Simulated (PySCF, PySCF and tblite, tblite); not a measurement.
# C5H9FO: conformers and averaged spectra

Aim: find the conformers of C5H9FO (`FC1CCOCC1`), weigh them, and average their properties.

Programs: PySCF 2.14.0 with density-fitted response routines of our own, and tblite 0.8.0. All values are computed, except where a source is named. Atoms count from 0 throughout.

### 1 The molecule as given

16 atoms, charge 0, multiplicity 1; geometry from: MMFF94s geometry.

Bonds of the start (Å): C1–C2 1.53, C1–C6 1.51, C1–H7 1.11, C2–C3 1.50, C2–H8 1.09, C2–H9 1.10, C3–H10 1.11, C3–H11 1.09, C3–O4 1.42, C5–C6 1.52, C5–H12 1.09, C5–H13 1.10, C6–H14 1.09, C6–H15 1.10, F0–C1 1.35, O4–C5 1.43.

### 2 GFN2-xTB relaxation, conformer 1

What the job is given:

```
{"job": {"xc": "GFN2-xTB", "basis": "xTB", "kind": "relax"}, "charge": 0, "multiplicity": 1}
F     -1.097600     2.203700     0.141800
C     -0.579200     0.986800     0.391200
C      0.921000     1.007400     0.092500
C      1.489400    -0.381200     0.194700
O      0.781700    -1.298100    -0.634500
C     -0.604400    -1.403400    -0.303000
C     -1.290500    -0.054900    -0.445600
H     -0.725300     0.781900     1.470200
H      1.434300     1.701800     0.760900
H      1.047700     1.390100    -0.925800
H      1.453100    -0.755000     1.235000
H      2.534600    -0.390100    -0.110500
H     -1.060700    -2.129600    -0.968300
H     -0.688200    -1.796600     0.716200
H     -1.276400     0.271600    -1.488600
H     -2.347100    -0.125200    -0.137600
```

On the command line:

```console
> OMP_NUM_THREADS=1 python ens_run.py task.json out
```

This one command runs the whole study; its stages follow in the order run.

The program printed:

```text
step      E/eV     max force
  0    -655.85857    1.292
  1    -655.90622    0.321
  2    -655.91411    0.295
  3    -655.92858    0.222
  4    -655.93356    0.193
  5    -655.93811    0.138
  6    -655.93970    0.096
  7    -655.94030    0.052
  8    -655.94051    0.038
  9    -655.94051    0.038
 10    -655.94061    0.031
 11    -655.94102    0.034
 12    -655.94115    0.034
 13    -655.94157    0.033
 14    -655.94175    0.028
 15    -655.94190    0.028
 16    -655.94203    0.026
 17    -655.94224    0.039
 18    -655.94245    0.044
 19    -655.94264    0.036
 20    -655.94277    0.030
 21    -655.94290    0.034
 22    -655.94302    0.029
 23    -655.94312    0.024
 24    -655.94319    0.020
 25    -655.94326    0.019
 26    -655.94332    0.018
 27    -655.94335    0.013
 28    -655.94337    0.011
 29    -655.94338    0.015
 30    -655.94340    0.016
 31    -655.94342    0.016
 32    -655.94344    0.012
 33    -655.94346    0.010
 34    -655.94346    0.007
 35    -655.94347    0.007
 36    -655.94348    0.005
 37    -655.94348    0.003
```

The energy fell by 0.085 eV, and the atoms moved 0.04 Å (root mean square).

**GFN2-xTB relaxation, conformer 2**

What the job is given:

```
{"job": {"xc": "GFN2-xTB", "basis": "xTB", "kind": "relax"}, "charge": 0, "multiplicity": 1}
F     -1.282000    -1.204800    -0.920600
C     -0.758900    -0.916000     0.292800
C     -1.091100     0.512800     0.659800
C     -0.347700     1.483600    -0.259800
O      1.056400     1.225800    -0.173700
C      1.383300    -0.078900    -0.657700
C      0.748700    -1.136100     0.222500
H     -1.201000    -1.607900     1.023500
H     -0.809500     0.700700     1.699300
H     -2.181800     0.684000     0.563200
H     -0.522400     2.505700     0.070900
H     -0.686800     1.392900    -1.290100
H      1.071100    -0.178400    -1.691200
H      2.482300    -0.178300    -0.627700
H      0.966400    -2.125300    -0.171600
H      1.165400    -1.070800     1.249000
```

The program printed:

```text
step      E/eV     max force
  0    -655.83545    1.072
  1    -655.88795    0.282
  2    -655.89520    0.268
  3    -655.90642    0.218
  4    -655.91331    0.221
  5    -655.91702    0.107
  6    -655.91833    0.088
  7    -655.91891    0.052
  8    -655.91922    0.036
  9    -655.91922    0.036
 10    -655.91934    0.031
 11    -655.91953    0.024
 12    -655.91962    0.027
 13    -655.91973    0.019
 14    -655.91979    0.016
 15    -655.91982    0.014
 16    -655.91984    0.013
 17    -655.91986    0.010
 18    -655.91988    0.010
 19    -655.91989    0.009
 20    -655.91990    0.007
 21    -655.91991    0.006
 22    -655.91991    0.009
 23    -655.91993    0.011
 24    -655.91994    0.011
 25    -655.91995    0.010
 26    -655.91995    0.006
 27    -655.91995    0.005
 28    -655.91996    0.006
 29    -655.91996    0.007
 30    -655.91996    0.006
 31    -655.91997    0.005
 32    -655.91997    0.006
 33    -655.91997    0.005
 34    -655.91997    0.005
 35    -655.91998    0.004
```

The energy fell by 0.085 eV, and the atoms moved 0.03 Å (root mean square).

### 3 DFT optimisation, start 1: PBE0-D3(BJ)/def2-SVP

What the job is given:

```
{"job": {"kind": "geom", "xc": "PBE0", "basis": "def2-SVP", "d3": "d3bj", "grid": 1, "maxiter": 40}, "charge": 0, "multiplicity": 1}
F     -1.132926     2.233343     0.220980
C     -0.575169     0.982385     0.417141
C      0.908542     1.016767     0.069182
C      1.473466    -0.400359     0.194640
O      0.784591    -1.314275    -0.624489
C     -0.581938    -1.394093    -0.297381
C     -1.286778    -0.044584    -0.456080
H     -0.721058     0.756767     1.482855
H      1.442770     1.697562     0.732000
H      1.020707     1.367218    -0.958258
H      1.419389    -0.725308     1.246366
H      2.513953    -0.432249    -0.132903
H     -1.008214    -2.134838    -0.975931
H     -0.699175    -1.749592     0.739186
H     -1.229962     0.279297    -1.496676
H     -2.335797    -0.129097    -0.172043
```

The program printed:

```text
step      E/eV     max force
  0    -10077.38989   0.9045
  1    -10077.41981   0.1429
  2    -10077.42105   0.0088
```

It took 29 s on 1 thread of Intel Xeon Platinum 8259CL at 2.50GHz, shared host; peak memory 0.57 GiB.

Relaxing gained 0.031 eV and moved the atoms by 0.02 Å on average (rms).

### 4 DFT optimisation, start 2: PBE0-D3(BJ)/def2-SVP

What the job is given:

```
{"job": {"kind": "geom", "xc": "PBE0", "basis": "def2-SVP", "d3": "d3bj", "grid": 1, "maxiter": 40}, "charge": 0, "multiplicity": 1}
F     -1.312669    -1.222899    -0.935709
C     -0.760373    -0.926961     0.300507
C     -1.093870     0.517357     0.665171
C     -0.324326     1.473450    -0.250628
O      1.063864     1.241488    -0.198370
C      1.383573    -0.054495    -0.647611
C      0.750817    -1.133100     0.236314
H     -1.227120    -1.630914     1.002233
H     -0.803946     0.686768     1.702592
H     -2.165554     0.688731     0.561361
H     -0.470174     2.508878     0.062470
H     -0.685241     1.355272    -1.283587
H      1.039184    -0.187259    -1.684453
H      2.472566    -0.124026    -0.621294
H      0.974132    -2.120519    -0.168405
H      1.151538    -1.062829     1.247998
```

The program printed:

```text
step      E/eV     max force
  0    -10077.40261   0.8950
  1    -10077.43014   0.1234
  2    -10077.43092   0.0127
```

Wall time 29 s (1 thread of Intel Xeon Platinum 8259CL at 2.50GHz, shared host); peak memory 0.58 GiB.

Gain 0.028 eV; displacement 0.02 Å root mean square.

### 5 Shieldings, conformer 1: PBE0/pcSseg-1

What the job is given:

```
{"job": {"xc": "PBE0", "basis": "pcSseg-1", "kind": "nmr", "pop": true}, "charge": 0, "multiplicity": 1}
F     -1.124222     2.239121     0.174667
C     -0.577041     0.994306     0.400801
C      0.904073     1.009292     0.082013
C      1.471947    -0.400581     0.188330
O      0.780446    -1.302381    -0.632912
C     -0.578995    -1.391915    -0.302047
C     -1.283502    -0.048137    -0.441809
H     -0.721835     0.761963     1.473625
H      1.438522     1.696068     0.757266
H      1.034078     1.381276    -0.947419
H      1.436345    -0.741801     1.245399
H      2.525190    -0.422354    -0.126662
H     -1.024383    -2.138560    -0.975193
H     -0.695212    -1.771916     0.735796
H     -1.251104     0.275824    -1.494922
H     -2.341907    -0.131262    -0.148345
```

The program printed:

```text
coarse grid: 13184 points
cycle   1  E = -370.4175911788  dE =  9.091e-01  |g| = 6.763e-01  |ddm| = 3.395e+00
cycle   2  E = -370.3478333261  dE =  6.976e-02  |g| = 9.538e-01  |ddm| = 1.358e+00
cycle   3  E = -370.4981740186  dE = -1.503e-01  |g| = 8.718e-02  |ddm| = 8.732e-01
cycle   4  E = -370.4994398347  dE = -1.266e-03  |g| = 3.716e-02  |ddm| = 8.273e-02
cycle   5  E = -370.4997346025  dE = -2.948e-04  |g| = 5.803e-03  |ddm| = 3.078e-02
cycle   6  E = -370.4997399028  dE = -5.300e-06  |g| = 1.967e-03  |ddm| = 5.396e-03
final grid: 127200 points
cycle   7  E = -370.5599944178  dE = -3.972e-05  |g| = 1.183e-02  |ddm| = 2.746e-02
cycle   8  E = -370.5599651222  dE =  2.930e-05  |g| = 1.754e-02  |ddm| = 1.899e-02
cycle   9  E = -370.5600209239  dE = -5.580e-05  |g| = 1.136e-03  |ddm| = 1.178e-02
cycle  10  E = -370.5600211851  dE = -2.611e-07  |g| = 2.335e-04  |ddm| = 1.271e-03
cycle  11  E = -370.5600211957  dE = -1.065e-08  |g| = 4.673e-05  |ddm| = 2.355e-04
cycle  12  E = -370.5600211961  dE = -3.787e-10  |g| = 2.158e-05  |ddm| = 5.700e-05
converged SCF energy = -370.5600211961

GIAO shielding tensors (ppm)
atom      isotropic    diamagn.    paramagn.     s11        s22        s33       span
  0 F      369.554     471.810    -102.256    347.892    366.337    394.433     46.541
  1 C       95.674     243.257    -147.584     61.327     71.994    153.701     92.374
  2 C      148.658     249.503    -100.845    143.229    144.848    157.896     14.667
  3 C      117.600     245.138    -127.538     89.813     96.828    166.159     76.346
  4 O      288.402     395.587    -107.186    233.470    297.910    333.826    100.356
  5 C      117.601     245.143    -127.541     89.823     96.845    166.136     76.312
  6 C      148.651     249.502    -100.851    143.245    144.833    157.875     14.631
  7 H       27.056      30.254      -3.198     23.962     28.025     29.180      5.217
  8 H       29.609      29.568       0.042     25.993     27.423     35.412      9.420
  9 H       29.708      30.226      -0.518     26.803     27.905     34.415      7.613
 10 H       28.177      29.629      -1.452     23.289     27.729     33.512     10.223
 11 H       27.361      28.231      -0.870     22.624     26.356     33.101     10.477
 12 H       27.361      28.232      -0.871     22.623     26.358     33.102     10.479
 13 H       28.178      29.631      -1.453     23.292     27.729     33.513     10.221
 14 H       29.707      30.225      -0.517     26.804     27.902     34.415      7.611
 15 H       29.609      29.566       0.043     25.992     27.422     35.413      9.421
```

Run time: 22 s. Hardware: 1 thread of Intel Xeon Platinum 8259CL at 2.50GHz, shared host; peak memory 0.97 GiB.

This run: HOMO -7.62 eV, LUMO 1.32 eV; dipole 1.34 D.

### 6 Single-point energy, conformer 1: PBE0/def2-TZVP

The job, as its differences from that of step 5:

```diff
@@ -1,2 +1,2 @@
-{"job": {"xc": "PBE0", "basis": "pcSseg-1", "kind": "nmr", "pop": true}, "charge": 0, "multiplicity": 1}
+{"job": {"xc": "PBE0", "basis": "def2-TZVP", "kind": "sp"}, "charge": 0, "multiplicity": 1}
 F     -1.124222     2.239121     0.174667
```

The program printed:

```text
coarse grid: 13184 points
cycle   1  E = -370.6637552970  dE =  9.013e-01  |g| = 6.996e-01  |ddm| = 2.893e+00
cycle   2  E = -370.5737477274  dE =  9.001e-02  |g| = 1.030e+00  |ddm| = 2.255e+00
cycle   3  E = -370.7492173930  dE = -1.755e-01  |g| = 9.618e-02  |ddm| = 1.554e+00
cycle   4  E = -370.7506893648  dE = -1.472e-03  |g| = 4.316e-02  |ddm| = 1.026e-01
cycle   5  E = -370.7510755065  dE = -3.861e-04  |g| = 7.812e-03  |ddm| = 4.506e-02
cycle   6  E = -370.7510850554  dE = -9.549e-06  |g| = 2.475e-03  |ddm| = 1.236e-02
final grid: 127200 points
cycle   7  E = -370.7447198113  dE = -9.343e-05  |g| = 1.173e-02  |ddm| = 8.117e-02
cycle   8  E = -370.7446922237  dE =  2.759e-05  |g| = 1.716e-02  |ddm| = 2.018e-02
cycle   9  E = -370.7447447837  dE = -5.256e-05  |g| = 1.406e-03  |ddm| = 1.163e-02
cycle  10  E = -370.7447451466  dE = -3.629e-07  |g| = 3.858e-04  |ddm| = 2.351e-03
cycle  11  E = -370.7447451767  dE = -3.004e-08  |g| = 6.767e-05  |ddm| = 5.900e-04
cycle  12  E = -370.7447451776  dE = -9.243e-10  |g| = 1.833e-05  |ddm| = 7.993e-05
converged SCF energy = -370.7447451776
```

Wall time 20 s (1 thread of Intel Xeon Platinum 8259CL at 2.50GHz, shared host); peak memory 1 GiB.

In short: HOMO -7.62 eV, LUMO 1.16 eV; dipole 1.30 D.

### 7 Shieldings, conformer 2: PBE0/pcSseg-1

What the job is given:

```
{"job": {"xc": "PBE0", "basis": "pcSseg-1", "kind": "nmr", "pop": false}, "charge": 0, "multiplicity": 1}
F     -1.293611    -1.199632    -0.951972
C     -0.757233    -0.923173     0.298737
C     -1.089499     0.514392     0.657366
C     -0.327546     1.473350    -0.246808
O      1.055256     1.232732    -0.201763
C      1.384203    -0.058638    -0.644930
C      0.745791    -1.127489     0.231332
H     -1.221509    -1.626637     1.011367
H     -0.804463     0.692000     1.707369
H     -2.175354     0.677621     0.571777
H     -0.481844     2.516472     0.065553
H     -0.702246     1.371814    -1.285283
H      1.054391    -0.201211    -1.693712
H      2.481094    -0.135299    -0.624202
H      0.966588    -2.133928    -0.157822
H      1.158386    -1.063431     1.251579
```

The program printed:

```text
coarse grid: 13184 points
cycle   1  E = -370.4174792975  dE =  8.948e-01  |g| = 6.785e-01  |ddm| = 3.400e+00
cycle   2  E = -370.3485176718  dE =  6.896e-02  |g| = 9.537e-01  |ddm| = 1.330e+00
cycle   3  E = -370.4990515106  dE = -1.505e-01  |g| = 8.355e-02  |ddm| = 8.601e-01
cycle   4  E = -370.5001907014  dE = -1.139e-03  |g| = 3.639e-02  |ddm| = 7.823e-02
cycle   5  E = -370.5004751111  dE = -2.844e-04  |g| = 6.432e-03  |ddm| = 3.078e-02
cycle   6  E = -370.5004814481  dE = -6.337e-06  |g| = 2.360e-03  |ddm| = 5.720e-03
final grid: 127200 points
cycle   7  E = -370.5607065798  dE = -3.817e-05  |g| = 1.250e-02  |ddm| = 3.059e-02
cycle   8  E = -370.5606749768  dE =  3.160e-05  |g| = 1.836e-02  |ddm| = 1.972e-02
cycle   9  E = -370.5607361081  dE = -6.113e-05  |g| = 1.157e-03  |ddm| = 1.224e-02
cycle  10  E = -370.5607363883  dE = -2.802e-07  |g| = 2.673e-04  |ddm| = 1.351e-03
cycle  11  E = -370.5607364028  dE = -1.458e-08  |g| = 4.853e-05  |ddm| = 2.829e-04
cycle  12  E = -370.5607364032  dE = -3.679e-10  |g| = 2.091e-05  |ddm| = 5.125e-05
converged SCF energy = -370.5607364032

GIAO shielding tensors (ppm)
atom      isotropic    diamagn.    paramagn.     s11        s22        s33       span
  0 F      388.576     475.899     -87.323    323.420    417.677    424.632    101.212
  1 C       98.393     242.728    -144.335     62.512     76.538    156.128     93.617
  2 C      150.635     249.474     -98.839    140.461    151.742    159.703     19.242
  3 C      120.938     243.535    -122.597     93.335    100.706    168.775     75.440
  4 O      290.153     395.008    -104.855    233.471    302.360    334.627    101.156
  5 C      120.944     243.544    -122.600     93.342    100.711    168.778     75.436
  6 C      150.623     249.467     -98.844    140.431    151.714    159.724     19.294
  7 H       26.525      29.464      -2.940     23.410     25.495     30.669      7.260
  8 H       29.735      30.237      -0.502     26.822     27.253     35.131      8.309
  9 H       29.750      29.485       0.265     26.199     27.436     35.614      9.415
 10 H       27.628      28.084      -0.456     22.994     26.493     33.395     10.401
 11 H       27.554      29.164      -1.610     23.402     27.223     32.037      8.635
 12 H       27.554      29.168      -1.613     23.402     27.227     32.034      8.632
 13 H       27.628      28.087      -0.458     22.995     26.494     33.395     10.400
 14 H       29.750      29.489       0.261     26.197     27.438     35.614      9.417
 15 H       29.735      30.238      -0.503     26.823     27.252     35.130      8.308
```

It took 20 s on 1 thread of Intel Xeon Platinum 8259CL at 2.50GHz, shared host; peak memory 0.94 GiB.

In short: HOMO -7.31 eV, LUMO 1.33 eV; dipole 1.36 D.

### 8 Single-point energy, conformer 2: PBE0/def2-TZVP

The job, as its differences from that of step 7:

```diff
@@ -1,2 +1,2 @@
-{"job": {"xc": "PBE0", "basis": "pcSseg-1", "kind": "nmr", "pop": false}, "charge": 0, "multiplicity": 1}
+{"job": {"xc": "PBE0", "basis": "def2-TZVP", "kind": "sp"}, "charge": 0, "multiplicity": 1}
 F     -1.293611    -1.199632    -0.951972
```

The program printed:

```text
coarse grid: 13184 points
cycle   1  E = -370.6622532381  dE =  8.872e-01  |g| = 7.031e-01  |ddm| = 2.883e+00
cycle   2  E = -370.5723384821  dE =  8.991e-02  |g| = 1.033e+00  |ddm| = 1.729e+00
cycle   3  E = -370.7492279460  dE = -1.769e-01  |g| = 9.182e-02  |ddm| = 1.195e+00
cycle   4  E = -370.7505367981  dE = -1.309e-03  |g| = 4.202e-02  |ddm| = 8.443e-02
cycle   5  E = -370.7509048644  dE = -3.681e-04  |g| = 8.589e-03  |ddm| = 3.466e-02
cycle   6  E = -370.7509162937  dE = -1.143e-05  |g| = 2.890e-03  |ddm| = 8.113e-03
cycle   7  E = -370.7509176278  dE = -1.334e-06  |g| = 5.376e-04  |ddm| = 2.405e-03
final grid: 127200 points
cycle   8  E = -370.7442510412  dE = -9.377e-05  |g| = 1.149e-02  |ddm| = 8.851e-02
cycle   9  E = -370.7442244092  dE =  2.663e-05  |g| = 1.680e-02  |ddm| = 1.827e-02
cycle  10  E = -370.7442765180  dE = -5.211e-05  |g| = 1.241e-03  |ddm| = 1.081e-02
cycle  11  E = -370.7442767821  dE = -2.641e-07  |g| = 4.299e-04  |ddm| = 1.685e-03
cycle  12  E = -370.7442768207  dE = -3.856e-08  |g| = 8.649e-05  |ddm| = 5.670e-04
cycle  13  E = -370.7442768219  dE = -1.226e-09  |g| = 3.434e-05  |ddm| = 1.156e-04
cycle  14  E = -370.7442768221  dE = -1.737e-10  |g| = 6.912e-06  |ddm| = 2.937e-05
converged SCF energy = -370.7442768221
```

Wall time 23 s (1 thread of Intel Xeon Platinum 8259CL at 2.50GHz, shared host); peak memory 1 GiB.

Key values: HOMO -7.31 eV, LUMO 1.13 eV; dipole 1.31 D.

### 9 Couplings, conformer 1: B3LYP/pcJ-1+pcSseg-1

What the job is given:

```
{"job": {"xc": "B3LYP", "basis": {"default": "pcSseg-1", "H": "pcJ-1", "F": "pcJ-1"}, "nuclei": ["H", "F", "P", "Si", "B"], "kind": "j"}, "charge": 0, "multiplicity": 1}
F     -1.124222     2.239121     0.174667
C     -0.577041     0.994306     0.400801
C      0.904073     1.009292     0.082013
C      1.471947    -0.400581     0.188330
O      0.780446    -1.302381    -0.632912
C     -0.578995    -1.391915    -0.302047
C     -1.283502    -0.048137    -0.441809
H     -0.721835     0.761963     1.473625
H      1.438522     1.696068     0.757266
H      1.034078     1.381276    -0.947419
H      1.436345    -0.741801     1.245399
H      2.525190    -0.422354    -0.126662
H     -1.024383    -2.138560    -0.975193
H     -0.695212    -1.771916     0.735796
H     -1.251104     0.275824    -1.494922
H     -2.341907    -0.131262    -0.148345
```

The program printed:

```text
coarse grid: 13184 points
cycle   1  E = -370.8258718356  dE =  8.403e-01  |g| = 7.500e-01  |ddm| = 3.049e+00
cycle   2  E = -370.7063119188  dE =  1.196e-01  |g| = 1.141e+00  |ddm| = 1.693e+00
cycle   3  E = -370.9230490856  dE = -2.167e-01  |g| = 1.138e-01  |ddm| = 1.156e+00
cycle   4  E = -370.9252062208  dE = -2.157e-03  |g| = 4.901e-02  |ddm| = 1.124e-01
cycle   5  E = -370.9256979246  dE = -4.917e-04  |g| = 8.068e-03  |ddm| = 4.017e-02
cycle   6  E = -370.9257072722  dE = -9.348e-06  |g| = 3.082e-03  |ddm| = 7.342e-03
final grid: 127200 points
cycle   7  E = -370.9958363781  dE = -8.070e-05  |g| = 7.024e-03  |ddm| = 2.544e-02
cycle   8  E = -370.9958248498  dE =  1.153e-05  |g| = 1.066e-02  |ddm| = 1.096e-02
cycle   9  E = -370.9958455844  dE = -2.073e-05  |g| = 9.081e-04  |ddm| = 7.142e-03
cycle  10  E = -370.9958457269  dE = -1.425e-07  |g| = 3.227e-04  |ddm| = 1.160e-03
cycle  11  E = -370.9958457485  dE = -2.164e-08  |g| = 5.232e-05  |ddm| = 3.234e-04
cycle  12  E = -370.9958457491  dE = -5.139e-10  |g| = 1.919e-05  |ddm| = 6.602e-05
converged SCF energy = -370.9958457491

Indirect spin-spin couplings (Hz)
  i      j    bonds     total        FC       PSO       DSO        SD
  0 F    7 H    2     57.292    52.754     8.691    -0.826    -3.328
  0 F    8 H    3      4.818     3.934     1.383    -0.169    -0.330
  0 F    9 H    3     10.293     9.674     0.883     0.172    -0.435
  0 F   10 H    4     -1.705    -1.520     0.773    -1.076     0.118
  0 F   11 H    4      5.186     5.198     1.143    -1.299     0.145
  0 F   12 H    4      5.201     5.213     1.142    -1.300     0.145
  0 F   13 H    4     -1.708    -1.522     0.772    -1.076     0.119
  0 F   14 H    3     10.227     9.606     0.886     0.170    -0.435
  0 F   15 H    3      4.804     3.919     1.385    -0.170    -0.329
  7 H    8 H    3      5.575     5.576    -0.164     0.163         -
  7 H    9 H    3     11.550    11.965     2.188    -2.603         -
  7 H   11 H    4     -0.810    -0.574     1.231    -1.467         -
  7 H   12 H    4     -0.808    -0.572     1.231    -1.467         -
  7 H   14 H    3     11.550    11.964     2.188    -2.602         -
  7 H   15 H    3      5.569     5.570    -0.163     0.163         -
  8 H    9 H    2    -13.775   -13.813     1.753    -1.716         -
  8 H   10 H    3      2.295     2.286     0.000     0.009         -
  8 H   11 H    3      2.040     2.107     0.256    -0.323         -
  8 H   12 H    5      0.189     0.490     1.564    -1.865         -
  8 H   13 H    5     -0.245    -0.046     0.885    -1.084         -
  8 H   14 H    4     -0.651    -0.415     1.345    -1.580         -
  8 H   15 H    4      2.038     2.304     1.572    -1.838         -
  9 H   10 H    3     13.522    13.917     2.163    -2.559         -
  9 H   11 H    3      5.687     5.718    -0.016    -0.015         -
  9 H   13 H    5     -0.347    -0.063     1.349    -1.633         -
  9 H   15 H    4     -0.651    -0.415     1.344    -1.580         -
 10 H   11 H    2    -13.497   -13.399     1.675    -1.773         -
 10 H   12 H    4     -0.730    -0.412     1.444    -1.762         -
 10 H   13 H    4      0.267     0.029    -1.545     1.783         -
 10 H   14 H    5     -0.347    -0.063     1.349    -1.633         -
 10 H   15 H    5     -0.246    -0.046     0.886    -1.085         -
 11 H   12 H    4      0.735     1.034     1.744    -2.043         -
 11 H   13 H    4     -0.730    -0.411     1.444    -1.762         -
 11 H   15 H    5      0.189     0.490     1.564    -1.865         -
 12 H   13 H    2    -13.492   -13.393     1.675    -1.774         -
 12 H   14 H    3      5.674     5.704    -0.015    -0.016         -
 12 H   15 H    3      2.047     2.114     0.255    -0.322         -
 13 H   14 H    3     13.513    13.909     2.163    -2.559         -
 13 H   15 H    3      2.286     2.277     0.003     0.007         -
 14 H   15 H    2    -13.770   -13.807     1.754    -1.716         -
```

Wall time 36 s (1 thread of Intel Xeon Platinum 8259CL at 2.50GHz, shared host); peak memory 0.96 GiB.

Key values: HOMO -7.35 eV, LUMO 0.99 eV; dipole 1.32 D.

[end of part 1 of 2]
